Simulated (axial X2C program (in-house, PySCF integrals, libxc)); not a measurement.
# A two-component session on DbF⁺: properties at the nuclei

Wanted for DbF⁺: properties at the nuclei, at the two-component level.

Computed with an in-house X2C program for linear molecules on PySCF integrals. Level: two-component X2C with atomic mean-field terms, Db dyall-cv3z, F dyall-av3z.

All values are calculated.

### Step 1. Input

Input file task.json:

```json
{"zs": [105, 9], "q": 1, "bas": ["dyall-cv3z", "dyall-av3z"], "r0": 2.13, "levels": ["PBE0", "HF", "BP86", "PBE", "PBE50"], "nst": 3}
```

Keys: zs atomic numbers; q charge; bas basis sets; r0 starting distance in Å; levels methods (HF also brings MP2); nst determinants followed.

The run is started by

```bash
python soeom.py task.json out
```

Nuclei are Gaussian, cores are contracted, and the Gaunt term is on.

### Step 2. Expectation values, lowest determinant

R = 1.821 Å. State: Ω = 3/2 (excess of +ω over −ω: ω = 3/2).

Output of the PBE0 run:

```text
two-component X2C + atomic mean field  PBE0
basis functions 276  fitting functions 1228  grid points 5078
iter        total energy     max residual
   1     -39742.885835314     9.15e-05
   2     -39742.885835314     1.72e-06
converged
one-electron -54111.22345550  Coulomb 14783.83334926  exact exchange -157.08000840  xc functional -483.78590353  nuclear repulsion 274.61420336  atomic mean-field constant -49.24402050
```

The highest occupied spinor is 98% Db d.

```
level  Eeff magnitude (GV/cm)  Ws magnitude Db (kHz)  A∥/gI Db (MHz)  qzz Db (a.u.)  A∥/gI F (MHz)  qzz F (a.u.)
 PBE0                     132                    189            1410          -4.62           8.97          0.42
   HF                     983                   1390           -2620         -15.55           10.2          0.31
 BP86                    69.5                    100            1560          -2.23           9.21          0.38
  PBE                    66.9                   96.6            1570          -2.24           9.57          0.40
PBE50                     291                    414            1340          -7.68           9.04          0.44
```

Eeff is the effective electric field on the electron dipole moment in this Ω state and Ws the scalar–pseudoscalar constant (defined with the proton number Z and per Ω); A∥ is the parallel hyperfine constant, which follows by multiplying with the nuclear g factor gI = μI/(I μN); qzz is the electric field gradient, eQq0 = 234.96 MHz × Q/barn × qzz. The operators were transformed with the bare-nucleus X2C matrices.

### Step 3. Expectation values, a higher determinant

R = 1.821 Å. State: Ω = 1/2 (excess of +ω over −ω: ω = 1/2), 1.03 eV above the lowest in the PBE0 search for states (made at or near this distance, with looser thresholds).

Output of the PBE0 run:

```text
two-component X2C + atomic mean field  PBE0
basis functions 276  fitting functions 1228  grid points 5078
iter        total energy     max residual
   1     -39742.847976080     9.53e-05
   2     -39742.847976080     1.86e-06
converged
one-electron -54110.06643886  Coulomb 14782.70576064  exact exchange -157.07786860  xc functional -483.77961212  nuclear repulsion 274.61420336  atomic mean-field constant -49.24402050
```

The highest occupied spinor is 72% Db d, 12% Db p, 8% F p.

```
level  Eeff magnitude (GV/cm)  Ws magnitude Db (kHz)  A∥/gI Db (MHz)  qzz Db (a.u.)  A∥/gI F (MHz)  qzz F (a.u.)
 PBE0                    19.7                   87.1            4280         -17.29            134          0.48
   HF                     124                    538            5410         -23.74             74          0.37
 BP86                    10.1                   45.4            4160         -15.63            153          0.45
  PBE                    8.02                   36.5            4240         -15.56            152          0.46
PBE50                      42                    183            4440         -19.26            115          0.49
```

### Step 4. Expectation values, a higher determinant

R = 1.821 Å. State: Ω = 5/2 (excess of +ω over −ω: ω = 5/2), 1.11 eV above the lowest in the PBE0 search for states (made at or near this distance, with looser thresholds).

Output of the PBE0 run:

```text
two-component X2C + atomic mean field  PBE0
basis functions 276  fitting functions 1228  grid points 5078
iter        total energy     max residual
   1     -39742.845048900     3.91e-05
   2     -39742.845048900     1.75e-06
converged
one-electron -54109.77895580  Coulomb 14782.41158986  exact exchange -157.07759703  xc functional -483.77026878  nuclear repulsion 274.61420336  atomic mean-field constant -49.24402050
```

The highest occupied spinor is 99% Db d.

```
level  Eeff magnitude (GV/cm)  Ws magnitude Db (kHz)  A∥/gI Db (MHz)  qzz Db (a.u.)  A∥/gI F (MHz)  qzz F (a.u.)
 PBE0                    95.7                   80.2             364          -5.23          -2.14          0.43
   HF                     754                    634             909         -15.03          -7.68          0.34
 BP86                      70                   58.7             400          -3.34         -0.323          0.38
  PBE                    67.8                   56.8             395          -3.38         -0.626          0.39
PBE50                     147                    123             309          -7.41          -3.62          0.45
```

### Step 5. Outcome

```
                                        quantity                                    value
                              lowest determinant  Ω = 3/2 (excess of +ω over −ω: ω = 3/2)
                    Eeff magnitude (GV/cm), PBE0                                      132
                     Ws magnitude Db (kHz), PBE0                                      189
                            A∥/gI Db (MHz), PBE0                                     1410
                             qzz Db (a.u.), PBE0                                    -4.62
                              higher determinant  Ω = 1/2 (excess of +ω over −ω: ω = 1/2)
Eeff magnitude (GV/cm), PBE0, higher determinant                                     19.7
 Ws magnitude Db (kHz), PBE0, higher determinant                                     87.1
        A∥/gI Db (MHz), PBE0, higher determinant                                     4280
         qzz Db (a.u.), PBE0, higher determinant                                   -17.29
                              higher determinant  Ω = 5/2 (excess of +ω over −ω: ω = 5/2)
Eeff magnitude (GV/cm), PBE0, higher determinant                                     95.7
 Ws magnitude Db (kHz), PBE0, higher determinant                                     80.2
        A∥/gI Db (MHz), PBE0, higher determinant                                      364
         qzz Db (a.u.), PBE0, higher determinant                                    -5.23
```

**Reading.** In the first state, the effective field runs from 66.9 to 983 GV/cm over the mean-field levels, so the levels don't agree on it. The expectation values come from single determinants, which for open shells can mix terms of unlike spin or miss the lowest Ω, so a determinant need not be a state. Eeff is the effective electric field on the electron dipole moment in this Ω state and Ws the scalar–pseudoscalar constant (defined with the proton number Z and per Ω); A∥ is the parallel hyperfine constant, which follows by multiplying with the nuclear g factor gI = μI/(I μN); qzz is the electric field gradient, eQq0 = 234.96 MHz × Q/barn × qzz. The operators were transformed with the bare-nucleus X2C matrices.

Of two of the runs behind this (inputs of 2 atoms), the shorter took 7.1 s of wall time and the longer 7.5 s, on one thread of Arm Neoverse V1. The hosts were shared, so the times are rough.
